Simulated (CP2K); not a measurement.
# CH5NSSi (SMILES NC([SiH3])=S) at PM3

Aim: the vertical singlet–triplet gap of CH5NSSi at PM3, from 2 runs. 

The results are computed with CP2K 2026.2.

**1. The structure to begin with**

The species is CH5NSSi (9 atoms), meant as a singlet with charge 0. SMILES: `NC([SiH3])=S`. Geometry: relaxed at GFN2-xTB. This is one conformer, not always the lowest.

Bond lengths: N1–C2 1.338 Å, C2–Si3 1.903 Å, C2–S4 1.644 Å, N1–H5 1.010 Å, N1–H6 1.006 Å, Si3–H7 1.458 Å, Si3–H8 1.458 Å, Si3–H9 1.469 Å. Some angles: N1–C2–Si3 121.0°, N1–C2–S4 120.4°, Si3–C2–S4 118.6°, C2–N1–H5 119.4°, C2–N1–H6 121.6°, C2–Si3–H7 107.5°, C2–Si3–H8 107.5°, C2–Si3–H9 106.7°, H5–N1–H6 119.0°, H7–Si3–H8 112.6°.

**2. Energy and gradient at PM3**

Contents of molecule.xyz:

```xyz
9

N     -0.239560     1.386420    -0.626020
C     -0.002820     0.070710    -0.688630
Si     0.162720    -0.971390     0.894750
S      0.148630    -0.679000    -2.144170
H     -0.325600     1.916260    -1.481360
H     -0.338730     1.863020     0.254210
H      1.494230    -1.564880     0.891490
H     -0.897390    -1.971990     0.873310
H     -0.001470    -0.049130     2.026410
```

Contents of gas.inp:

```
&GLOBAL
  PROJECT_NAME gas
  RUN_TYPE ENERGY_FORCE
  PRINT_LEVEL MEDIUM
&END GLOBAL

&FORCE_EVAL
  METHOD QUICKSTEP
  &DFT
    ! Quickstep
    &QS
      METHOD PM3
      EPS_DEFAULT 1.0E-10
      &SE
        &COULOMB
          CUTOFF [angstrom] 50
          RC_RANGE [angstrom] 0
        &END COULOMB
        &EXCHANGE
          CUTOFF [angstrom] 50
          RC_RANGE [angstrom] 0
        &END EXCHANGE
      &END SE
    &END QS
    ! no periodic images
    &POISSON
      PERIODIC NONE
      POISSON_SOLVER ANALYTIC
    &END POISSON
    &SCF
      SCF_GUESS ATOMIC
      EPS_SCF 1.0E-06
      MAX_SCF 80
      &DIAGONALIZATION
        ALGORITHM STANDARD
      &END DIAGONALIZATION
      &MIXING
        METHOD DIRECT_P_MIXING
        ALPHA 0.4
      &END MIXING
    &END SCF
    ! extra output
    &PRINT
      &MOMENTS
        PERIODIC F
        REFERENCE COM
        MAX_MOMENT 1
      &END MOMENTS
      &MO ON
        ENERGIES T
        OCCUPATION_NUMBERS T
        NDIGITS 6
        &EACH
          QS_SCF 0
        &END EACH
        ADD_LAST NUMERIC
      &END MO
      &HIRSHFELD OFF
      &END HIRSHFELD
    &END PRINT
  &END DFT
  ! atoms, cell and kinds
  &SUBSYS
    &CELL
      ABC 14.4 15.9 16.2
      PERIODIC NONE
    &END CELL
    &TOPOLOGY
      COORD_FILE_NAME molecule.xyz
      COORD_FILE_FORMAT XYZ
      &CENTER_COORDINATES
      &END CENTER_COORDINATES
    &END TOPOLOGY
  &END SUBSYS
  ! extra output
  &PRINT
    &FORCES ON
    &END FORCES
  &END PRINT
&END FORCE_EVAL
```

Run with:

```bash
$ OMP_NUM_THREADS=1 cp2k.psmp -i gas.inp > gas.out 2>&1
```

The program printed:

```text
CP2K| version string:                                       CP2K version 2026.2
[...]
 GLOBAL| Method name                                                        CP2K
[...]
 GLOBAL| Run type                                                   ENERGY_FORCE
[...]
                             - Atoms:                                          9
[...]
                             - Spherical basis functions:                     21
[...]
 Number of electrons:                                                         24
[...]
     1 P_Mix/Diag. 0.40E+00    0.0     0.86765489       -17.5218867772 -1.75E+01
[...]
    17 DIIS/Diag.  0.22E-06    0.0     0.00000040       -22.6117271172 -9.22E-12
  *** SCF run converged in    17 steps ***
  Core-core repulsion energy [eV]:                           1280.64315855240648
  Core Hamiltonian energy [eV]:                              -926.41765181241078
  Two-electron integral energy [eV]:                        -1939.04378597301184
  Electronic energy [eV]:                                   -1895.93954479891659
  Total energy [eV]:                                         -615.29638624651011
  Atomic reference energy [eV]:                               616.63927865698724
  Heat of formation [kcal/mol]:                                30.96783711847791
[...]
 SE_DIPOLE| Moment [Debye]          0.68835567      -3.50810397      -4.20318671
 SE_DIPOLE| Derivative [a.u.]       0.00000000       0.00000000       0.00000000
 ENERGY| Total FORCE_EVAL ( QS ) energy [hartree]            -22.611727117225790
 FORCES| Atomic forces [hartree/bohr]
 FORCES|   Atom     x               y               z               |f|
 FORCES|      1 -4.88190797E-03  2.65433096E-02  6.57154193E-03   2.77770674E-02
 FORCES|      2  4.20406693E-03 -2.38074608E-02 -8.55799923E-03   2.56458324E-02
 FORCES|      3 -2.85332935E-03  1.81298383E-02 -2.04922929E-02   2.75093910E-02
 FORCES|      4 -8.41362002E-06 -3.96964272E-04  1.07320744E-02   1.07394168E-02
 FORCES|      5  6.91814144E-04 -4.66643945E-03  1.36164826E-02   1.44105122E-02
 FORCES|      6  1.36508032E-03 -6.36278649E-03 -1.28462543E-02   1.44005120E-02
 FORCES|      7  7.38513191E-03 -4.59637552E-03  2.00814036E-03   8.92745591E-03
 FORCES|      8 -5.47342686E-03 -6.71910314E-03  1.93441365E-03   8.87956670E-03
 FORCES|      9 -4.29015500E-04  1.87598176E-03  7.03389344E-03   7.29239458E-03
 FORCES| Sum     2.91433544E-16 -7.38992201E-16 -2.77555756E-16
 FORCES| Total atomic force                                       8.41475003E-16
[...]
```

Run time: 1.3 s. Hardware: 1 thread of Intel Xeon Platinum 8488C (Sapphire Rapids), shared host; peak memory 0.19 GiB.

**3. The triplet**

molecule.xyz is that of step 2.

Contents of gas.inp:

```
&FORCE_EVAL
   METHOD QS
   &DFT
      CHARGE 0
      MULTIPLICITY 3
      UKS T
      &QS
         METHOD PM3
         EPS_DEFAULT 1.0E-10
         &SE
            &COULOMB
               CUTOFF [angstrom] 50
               RC_RANGE [angstrom] 0
            &END COULOMB
            &EXCHANGE
               CUTOFF [angstrom] 50
               RC_RANGE [angstrom] 0
            &END EXCHANGE
         &END SE
      &END QS
      &POISSON
         PERIODIC NONE
         POISSON_SOLVER ANALYTIC
      &END POISSON
      &SCF
         SCF_GUESS ATOMIC
         EPS_SCF 1.0E-06
         MAX_SCF 100
         &DIAGONALIZATION
            ALGORITHM STANDARD
         &END DIAGONALIZATION
         &MIXING
            METHOD DIRECT_P_MIXING
            ALPHA 0.4
         &END MIXING
      &END SCF
      # extra output
      &PRINT
         &MOMENTS
            PERIODIC F
            REFERENCE COM
            MAX_MOMENT 1
         &END MOMENTS
         &MO ON
            ENERGIES T
            OCCUPATION_NUMBERS T
            NDIGITS 6
            &EACH
               QS_SCF 0
            &END EACH
            ADD_LAST NUMERIC
         &END MO
         &HIRSHFELD OFF
         &END HIRSHFELD
      &END PRINT
   &END DFT
   &SUBSYS
      &CELL
         ABC [angstrom] 14.4 15.9 16.2
         PERIODIC NONE
      &END CELL
      &TOPOLOGY
         COORD_FILE_NAME molecule.xyz
         COORD_FILE_FORMAT XYZ
         &CENTER_COORDINATES
         &END CENTER_COORDINATES
      &END TOPOLOGY
   &END SUBSYS
   &PRINT
      &FORCES ON
      &END FORCES
   &END PRINT
&END FORCE_EVAL
&GLOBAL
   PROJECT gas
   RUN_TYPE ENERGY_FORCE
   PRINT_LEVEL MEDIUM
&END GLOBAL
```

Run with:

```bash
$ OMP_NUM_THREADS=1 cp2k.psmp -i gas.inp -o gas.out
```

The program printed:

```text
CP2K| version string:                                       CP2K version 2026.2
[...]
 GLOBAL| Method name                                                        CP2K
[...]
 GLOBAL| Run type                                                   ENERGY_FORCE
[...]
                             - Atoms:                                          9
[...]
                             - Spherical basis functions:                     21
[...]
 Number of electrons:                                                         13
[...]
     1 P_Mix/Diag. 0.40E+00    0.0     0.46004160       -17.5218867772 -1.75E+01
[...]
    88 DIIS/Diag.  0.44E-05    0.0     0.00000090       -22.5262061520 -3.89E-11
  *** SCF run converged in    88 steps ***
  Core-core repulsion energy [eV]:                           1280.64315855240648
  Core Hamiltonian energy [eV]:                              -917.82588292998082
  Two-electron integral energy [eV]:                        -1951.57303611159750
  Electronic energy [eV]:                                   -1893.61240098577946
  Total energy [eV]:                                         -612.96924243337298
  Atomic reference energy [eV]:                               616.63927865698724
  Heat of formation [kcal/mol]:                                84.63305258491890
[...]
 SE_DIPOLE| Moment [Debye]          0.87968517      -4.62985102      -3.69440798
 SE_DIPOLE| Derivative [a.u.]       0.00000000       0.00000000       0.00000000
 ENERGY| Total FORCE_EVAL ( QS ) energy [hartree]            -22.526206151971813
 FORCES| Atomic forces [hartree/bohr]
 FORCES|   Atom     x               y               z               |f|
 FORCES|      1  4.86292145E-03 -2.86927609E-02  2.46412219E-03   2.92060684E-02
 FORCES|      2 -8.24884384E-03  4.32126026E-02  3.29447234E-02   5.49611431E-02
 FORCES|      3 -3.22872874E-03  2.05999039E-02 -2.51207682E-02   3.26471090E-02
 FORCES|      4  3.31534890E-03 -1.67548367E-02 -2.34417616E-02   2.90040045E-02
 FORCES|      5  7.78860123E-04 -4.92986961E-03  1.58962754E-02   1.66613867E-02
 FORCES|      6  8.87898215E-04 -3.06667519E-03 -1.48381835E-02   1.51777649E-02
 FORCES|      7  7.43629837E-03 -4.84174130E-03  1.98833091E-03   9.09364899E-03
 FORCES|      8 -5.43143136E-03 -6.97361959E-03  1.90515122E-03   9.04220206E-03
 FORCES|      9 -3.72323124E-04  1.44699685E-03  8.20211017E-03   8.33708796E-03
 FORCES| Sum     7.97972799E-17 -8.39606162E-16  8.32667268E-17
 FORCES| Total atomic force                                       8.47490095E-16
[...]
```

Run time: 1.2 s. Hardware: 1 thread of Intel Xeon Platinum 8488C (Sapphire Rapids), shared host; peak memory 0.18 GiB.

**4. Results**

At PM3:

```
                                          quantity          value
                             singlet: total energy   -22.61173 Eh
                            singlet: dipole moment         5.52 D
                              singlet: HOMO energy       -8.25 eV
singlet: heat of formation at this unrelaxed shape  31.0 kcal/mol
                 singlet: largest force on an atom     1.428 eV/Å
                             triplet: total energy   -22.52621 Eh
                            triplet: dipole moment         5.99 D
       triplet: HOMO energy (highest over α and β)       -6.57 eV
triplet: heat of formation at this unrelaxed shape  84.6 kcal/mol
                 triplet: largest force on an atom     2.826 eV/Å
  vertical energy of the triplet above the singlet       2.327 eV
```

**Reading.** At this shape the triplet lies 2.33 eV (54 kcal/mol) above the singlet. The largest force (singlet) is 1.43 eV/Å: the shape isn't a stationary point for this species at this level.
